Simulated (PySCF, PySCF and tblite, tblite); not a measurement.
# cyclooctasulfur (S₈): a path driven as ring inversion, and NMR exchange

Aim: the barrier and rate of ring inversion in cyclooctasulfur (S₈) (`S1SSSSSSS1`), and what it does to NMR lines.

Computed with tblite 0.8.0 (tight binding) and PySCF 2.14.0 (DFT, with response routines of our own); each step states its level. Atoms count from 0 throughout.

### 1 The molecule as given

8 atoms, charge 0, multiplicity 1; geometry from: force field or distance geometry start.

Bonds of the start (Å): S0–S1 2.05, S0–S7 2.04, S1–S2 2.04, S2–S3 2.03, S3–S4 2.04, S4–S5 2.04, S5–S6 2.04, S6–S7 2.04.

### 2 GFN2-xTB relaxation, start minimum

What the job is given:

```
{"job": {"xc": "GFN2-xTB", "basis": "xTB", "kind": "relax"}, "charge": 0, "multiplicity": 1}
S     -1.874900    -1.220800    -1.186000
S     -2.310100     0.455400    -0.093200
S     -1.208000     1.973100    -0.895500
S      0.423100     2.230700     0.285400
S      1.974900     1.286800    -0.644100
S      2.205700    -0.523000     0.263700
S      1.310400    -1.903000    -0.941500
S     -0.512200    -2.289900    -0.106700
```

Launch:

```sh
> OMP_NUM_THREADS=1 python ens_run.py task.json out
```

This one command runs the whole study; its stages follow in the order run.

The program printed:

```text
step      E/eV     max force
  0    -710.74845    0.435
  1    -710.75924    0.302
  2    -710.77370    0.173
  3    -710.77773    0.194
  4    -710.78783    0.195
  5    -710.79140    0.112
  6    -710.79231    0.033
  7    -710.79237    0.014
  8    -710.79239    0.009
  9    -710.79240    0.005
 10    -710.79240    0.005
 11    -710.79240    0.004
 12    -710.79240    0.004
 13    -710.79241    0.005
 14    -710.79241    0.003
 15    -710.79241    0.002
```

Gain 0.044 eV; displacement 0.05 Å root mean square.

### 3 Relaxed scan, ring torsion 4 driven

What the job is given:

```
{"job": {"xc": "GFN2-xTB", "basis": "xTB", "coordinate": [["t", [3, 4, 5, 6], 1.0]], "kind": "drive"}, "charge": 0, "multiplicity": 1}
S     -1.916892    -1.241309    -1.176036
S     -2.343114     0.462342    -0.108024
S     -1.237891     2.009835    -0.888743
S      0.433421     2.265716     0.280409
S      2.010782     1.311715    -0.629208
S      2.253399    -0.527900     0.255060
S      1.332599    -1.939545    -0.921851
S     -0.523246    -2.331440    -0.129603
```

The program printed:

```text
point  coordinate     E/eV
  0     85.700     -710.76296
  1     73.100     -710.68359
  2     60.200     -710.57082
  3     47.100     -710.44270
  4     34.100     -710.30880
  5     21.100     -710.16734
  6      8.100     -710.01275
  7     -5.100     -709.85328
  8    -21.800     -710.10076
  9    -32.700     -710.40060
 10    -45.900     -710.40628
 11    -59.200     -710.42512
 12    -72.300     -710.45720
 13    -85.100     -710.47120
 14    -97.900     -710.45538
```

The highest point is number 7, 21.0 kcal/mol above the first.

### 4 Relaxed scan, ring torsion 2 driven

What the job is given:

```
{"job": {"xc": "GFN2-xTB", "basis": "xTB", "coordinate": [["t", [1, 2, 3, 4], 1.0]], "kind": "drive"}, "charge": 0, "multiplicity": 1}
S     -1.622573    -1.332765    -1.290441
S     -2.312269     0.500940    -0.654432
S     -0.942069     2.008543    -0.958832
S      0.246405     1.983322     0.709902
S      2.114580     1.277550     0.058051
S      1.715438    -0.263054    -1.216694
S      1.437909    -2.048398    -0.272249
S     -0.581581    -2.085706     0.305890
```

The program printed:

```text
point  coordinate     E/eV
  0     98.000     -710.43523
  1     84.200     -710.40099
  2     70.800     -710.42193
  3     57.800     -710.45540
  4     45.000     -710.47150
  5     32.200     -710.46620
  6     19.200     -710.45043
  7      6.100     -710.43110
  8     -7.000     -710.41550
  9    -20.100     -710.40414
 10    -33.200     -710.40088
 11    -46.300     -710.40729
 12    -59.600     -710.42596
 13    -72.600     -710.45794
 14    -85.400     -710.47122
 15    -98.100     -710.45501
```

The highest point is number 10, 0.8 kcal/mol above the first.

### 5 Relaxed scan, ring torsion 5 driven

What the job is given:

```
{"job": {"xc": "GFN2-xTB", "basis": "xTB", "coordinate": [["t", [4, 5, 6, 7], 1.0]], "kind": "drive"}, "charge": 0, "multiplicity": 1}
S     -1.784663    -1.075062    -1.315119
S     -2.162605     0.149137     0.283874
S     -1.446475     2.042971    -0.277111
S      0.338252     1.712416    -1.205785
S      1.910775     1.567579     0.083631
S      1.946259    -0.432629     0.725602
S      1.588797    -1.553082    -0.952316
S     -0.293298    -2.341196    -0.670628
```

The program printed:

```text
point  coordinate     E/eV
  0    -98.000     -710.43483
  1    -84.200     -710.40097
  2    -70.900     -710.42137
  3    -57.800     -710.45543
  4    -45.000     -710.47150
  5    -32.200     -710.46617
  6    -19.200     -710.44978
  7     -6.100     -710.43157
  8      7.000     -710.41543
  9     20.100     -710.40415
 10     33.100     -710.40088
 11     46.300     -710.40732
 12     59.500     -710.42565
 13     72.600     -710.45776
 14     85.300     -710.47126
 15     98.000     -710.45513
```

The highest point is number 10, 0.8 kcal/mol above the first.

### 6 Relaxed scan, ring torsion 2 driven

What the job is given:

```
{"job": {"xc": "GFN2-xTB", "basis": "xTB", "coordinate": [["t", [1, 2, 3, 4], 1.0]], "kind": "drive"}, "charge": 0, "multiplicity": 1}
S     -1.584707    -1.329291    -1.336112
S     -2.301386     0.491232    -0.692300
S     -0.939382     2.013950    -0.955783
S      0.220768     1.981506     0.732463
S      2.105906     1.296669     0.106241
S      1.741444    -0.233015    -1.191483
S      1.462218    -2.030872    -0.270828
S     -0.566619    -2.090342     0.270902
```

The program printed:

```text
point  coordinate     E/eV
  0     97.900     -710.43478
  1     84.100     -710.40096
  2     70.800     -710.42211
  3     57.800     -710.45554
  4     45.000     -710.47152
  5     32.100     -710.46615
  6     19.100     -710.45036
  7      6.100     -710.43104
  8     -7.000     -710.41546
  9    -20.100     -710.40412
 10    -33.200     -710.40088
 11    -46.400     -710.40731
 12    -59.600     -710.42599
 13    -72.700     -710.45797
 14    -85.400     -710.47122
 15    -98.100     -710.45501
```

The highest point is number 10, 0.8 kcal/mol above the first.

### 7 Nudged elastic band, leg 1

What the job is given:

```
{"job": {"xc": "GFN2-xTB", "basis": "xTB", "kind": "neb"}, "charge": 0, "multiplicity": 1}
S     -1.916892    -1.241309    -1.176036
S     -2.343114     0.462342    -0.108024
S     -1.237891     2.009835    -0.888743
S      0.433421     2.265716     0.280409
S      2.010782     1.311715    -0.629208
S      2.253399    -0.527900     0.255060
S      1.332599    -1.939545    -0.921851
S     -0.523246    -2.331440    -0.129603
```

The program printed:

```text
image   E - E0 / eV
  0       0.0000
  1       0.1953
  2       0.8981
  3       0.5512
  4       0.3311
  5       0.3264
  6       0.3202
```

The highest point is number 2, 20.7 kcal/mol above the first.

### 8 Saddle search, leg 1

What the job is given:

```
{"job": {"xc": "GFN2-xTB", "basis": "xTB", "kind": "saddle"}, "charge": 0, "multiplicity": 1}
S     -1.845297    -1.231470    -0.836512
S     -2.576639     0.539491    -0.140621
S     -1.197498     2.000265    -0.497684
S      0.230623     1.694863     1.033562
S      2.008343     1.457513     0.184290
S      2.614658    -0.518035    -0.377628
S      1.271350    -2.159375    -0.078751
S     -0.505540    -1.783253     0.713344
```

The program printed:

```text
step      E/eV     max force
  0    -709.89432   0.0545
  1    -709.89489   0.0086
  2    -709.89490   0.0010
lowest wavenumbers (cm-1): -157.5 41.2 87.3 94.3 117.1 157.5
```

Point group Cs; 1 imaginary mode, 158i cm⁻¹, carried by S5, S4, S6. Steps downhill from it reached both ends.

### 9 Nudged elastic band, leg 2

What the job is given:

```
{"job": {"xc": "GFN2-xTB", "basis": "xTB", "kind": "neb"}, "charge": 0, "multiplicity": 1}
S     -1.621346    -1.328481    -1.292917
S     -2.312342     0.504611    -0.655434
S     -0.942848     2.013129    -0.956138
S      0.249508     1.980857     0.710304
S      2.115298     1.277326     0.052128
S      1.713761    -0.267791    -1.217366
S      1.435587    -2.049130    -0.266709
S     -0.586601    -2.084770     0.305353
```

The program printed:

```text
image   E - E0 / eV
  0       0.0000
  1       0.0133
  2       0.0470
  3       0.0713
  4       0.0569
  5       0.0232
  6      -0.0000
```

The highest point is number 3, 1.6 kcal/mol above the first.

### 10 Saddle search, leg 2

What the job is given:

```
{"job": {"xc": "GFN2-xTB", "basis": "xTB", "kind": "saddle"}, "charge": 0, "multiplicity": 1}
S     -1.947821    -1.398264    -0.539471
S     -2.401010     0.516258    -0.007566
S     -0.883724     1.700541    -0.819784
S      0.286342     2.339265     0.681242
S      1.793581     0.859102     1.111721
S      2.176475    -0.051832    -0.627686
S      1.313650    -2.017846    -0.469953
S     -0.337493    -1.947224     0.671498
```

The program printed:

```text
step      E/eV     max force
  0    -710.40091   0.0228
  1    -710.40093   0.0020
lowest wavenumbers (cm-1): -31.1 70.0 84.0 100.0 133.4 167.4
```

Point group C2; 1 imaginary mode, 31i cm⁻¹, carried by S5, S4, S3, S6. Steps downhill from it reached both ends.

### 11 Nudged elastic band, leg 3

What the job is given:

```
{"job": {"xc": "GFN2-xTB", "basis": "xTB", "kind": "neb"}, "charge": 0, "multiplicity": 1}
S     -1.894841    -1.353013    -0.781329
S     -2.164808     0.559242    -0.065050
S     -1.129910     1.759255    -1.363641
S      0.524217     2.467505    -0.278851
S      1.223910     0.871055     0.778939
S      2.505277    -0.308079    -0.281471
S      1.296530    -1.643508    -1.363988
S     -0.174202    -2.229799    -0.064128
```

The program printed:

```text
image   E - E0 / eV
  0       0.0000
  1       0.0243
  2       0.0580
  3       0.0730
  4       0.0562
  5       0.0189
  6       0.0000
```

The highest point is number 3, 1.7 kcal/mol above the first.

### 12 Saddle search, leg 3

What the job is given:

```
{"job": {"xc": "GFN2-xTB", "basis": "xTB", "kind": "saddle"}, "charge": 0, "multiplicity": 1}
S     -1.939013    -1.352250    -0.628699
S     -1.994954     0.319164     0.622520
S     -1.466979     1.934972    -0.449725
S      0.673667     2.069372    -0.577949
S      1.391687     1.380006     1.157236
S      2.308209    -0.519740     0.711291
S      1.341483    -1.408617    -0.805437
S     -0.314100    -2.422906    -0.029237
```

The program printed:

```text
step      E/eV     max force
  0    -710.39926   0.0254
  1    -710.40092   0.0148
  2    -710.40093   0.0024
lowest wavenumbers (cm-1): -31.2 70.0 84.0 100.0 133.4 167.4
```

Point group C2; 1 imaginary mode, 31i cm⁻¹, carried by S4, S3, S5, S2. Steps downhill from it reached both ends.

### 13 Shieldings, start: PBE0/pcSseg-1

What the job is given:

```
{"job": {"kind": "nmr", "xc": "PBE0", "basis": "pcSseg-1", "pop": false}, "charge": 0, "multiplicity": 1}
S     -1.916892    -1.241309    -1.176036
S     -2.343114     0.462342    -0.108024
S     -1.237891     2.009835    -0.888743
S      0.433421     2.265716     0.280409
S      2.010782     1.311715    -0.629208
S      2.253399    -0.527900     0.255060
S      1.332599    -1.939545    -0.921851
S     -0.523246    -2.331440    -0.129603
```

The program printed:

```text
coarse grid: 12992 points
cycle   1  E = -3184.2549359846  dE =  1.383e+00  |g| = 2.901e-01  |ddm| = 3.952e+00
cycle   2  E = -3184.2598223646  dE = -4.886e-03  |g| = 2.393e-01  |ddm| = 4.975e-01
cycle   3  E = -3184.2746737750  dE = -1.485e-02  |g| = 3.440e-02  |ddm| = 3.275e-01
cycle   4  E = -3184.2750111086  dE = -3.373e-04  |g| = 6.581e-03  |ddm| = 6.304e-02
cycle   5  E = -3184.2750241335  dE = -1.302e-05  |g| = 5.278e-04  |ddm| = 1.148e-02
cycle   6  E = -3184.2750242686  dE = -1.350e-07  |g| = 3.561e-04  |ddm| = 2.022e-03
final grid: 93968 points
cycle   7  E = -3184.3378212581  dE = -3.518e-05  |g| = 5.118e-03  |ddm| = 3.501e-02
cycle   8  E = -3184.3378234035  dE = -2.145e-06  |g| = 3.591e-03  |ddm| = 1.172e-02
cycle   9  E = -3184.3378256857  dE = -2.282e-06  |g| = 9.224e-04  |ddm| = 5.217e-03
cycle  10  E = -3184.3378259157  dE = -2.300e-07  |g| = 2.251e-04  |ddm| = 1.364e-03
cycle  11  E = -3184.3378259297  dE = -1.406e-08  |g| = 6.042e-05  |ddm| = 3.472e-04
cycle  12  E = -3184.3378259308  dE = -1.062e-09  |g| = 6.014e-06  |ddm| = 9.337e-05
cycle  13  E = -3184.3378259308  dE = -1.728e-11  |g| = 2.178e-06  |ddm| = 1.375e-05
converged SCF energy = -3184.3378259308

GIAO shielding tensors (ppm)
atom      isotropic    diamagn.    paramagn.     s11        s22        s33       span
  0 S      323.061    1052.593    -729.532    106.958    249.355    612.870    505.912
  1 S      323.252    1052.346    -729.095    107.068    249.778    612.909    505.841
  2 S      322.985    1052.588    -729.603    106.054    250.017    612.886    506.831
  3 S      323.274    1052.341    -729.066    106.582    250.296    612.945    506.362
  4 S      323.053    1052.587    -729.534    106.929    249.360    612.869    505.940
  5 S      323.067    1052.341    -729.274    106.845    249.555    612.803    505.958
  6 S      323.224    1052.590    -729.366    106.443    250.169    613.060    506.617
  7 S      323.186    1052.345    -729.159    106.485    250.128    612.944    506.460
```

Run time: 23 s. Hardware: 1 thread of Arm Neoverse V2, shared host; peak memory 0.82 GiB.

In short: HOMO -7.88 eV, LUMO -2.41 eV; dipole 0.00 D.

### 14 Shieldings, saddle of leg 1: PBE0/pcSseg-1

What the job is given:

```
{"job": {"kind": "nmr", "xc": "PBE0", "basis": "pcSseg-1", "pop": false}, "charge": 0, "multiplicity": 1}
S     -1.858245    -1.240876    -0.811610
S     -2.573942     0.547581    -0.141222
S     -1.186339     1.992749    -0.523743
S      0.223315     1.694488     1.030021
S      2.016758     1.459675     0.210754
S      2.614054    -0.510301    -0.375794
S      1.266193    -2.151477    -0.108778
S     -0.501794    -1.791839     0.720372
```

The program printed:

```text
coarse grid: 12992 points
cycle   1  E = -3184.2046908667  dE =  1.354e+00  |g| = 3.140e-01  |ddm| = 3.951e+00
cycle   2  E = -3184.1972712036  dE =  7.420e-03  |g| = 3.303e-01  |ddm| = 6.999e-01
cycle   3  E = -3184.2248794856  dE = -2.761e-02  |g| = 1.152e-01  |ddm| = 5.742e-01
cycle   4  E = -3184.2290124966  dE = -4.133e-03  |g| = 3.296e-02  |ddm| = 2.151e-01
cycle   5  E = -3184.2293497087  dE = -3.372e-04  |g| = 5.235e-03  |ddm| = 5.201e-02
cycle   6  E = -3184.2293570073  dE = -7.299e-06  |g| = 1.964e-03  |ddm| = 1.044e-02
final grid: 93968 points
cycle   7  E = -3184.2913584434  dE = -3.115e-05  |g| = 5.706e-03  |ddm| = 3.454e-02
cycle   8  E = -3184.2913536321  dE =  4.811e-06  |g| = 6.335e-03  |ddm| = 1.719e-02
cycle   9  E = -3184.2913646832  dE = -1.105e-05  |g| = 1.818e-03  |ddm| = 1.183e-02
cycle  10  E = -3184.2913657332  dE = -1.050e-06  |g| = 2.543e-04  |ddm| = 3.107e-03
cycle  11  E = -3184.2913657501  dE = -1.692e-08  |g| = 1.059e-04  |ddm| = 5.134e-04
cycle  12  E = -3184.2913657532  dE = -3.133e-09  |g| = 4.372e-05  |ddm| = 2.041e-04
cycle  13  E = -3184.2913657538  dE = -5.793e-10  |g| = 8.083e-06  |ddm| = 6.350e-05
converged SCF energy = -3184.2913657538

GIAO shielding tensors (ppm)
atom      isotropic    diamagn.    paramagn.     s11        s22        s33       span
  0 S      216.009    1052.831    -836.822     -5.561    200.289    453.299    458.860
  1 S      282.864    1053.137    -770.273    130.411    250.762    467.419    337.008
  2 S      215.958    1052.831    -836.873     -5.635    200.445    453.064    458.698
  3 S      328.312    1051.555    -723.243   -101.600    236.321    850.214    951.814
  4 S      280.026    1051.504    -771.478   -190.748    423.048    607.779    798.527
  5 S      427.238    1051.898    -624.660    -74.248    549.010    806.952    881.200
  6 S      280.148    1051.505    -771.357   -190.853    423.634    607.662    798.516
  7 S      328.402    1051.557    -723.156   -101.586    236.170    850.620    952.206
```

Run time: 24 s. Hardware: 1 thread of Arm Neoverse V2, shared host; peak memory 0.83 GiB.

This run: HOMO -6.55 eV, LUMO -3.04 eV; dipole 0.87 D.

[end of part 1 of 3]
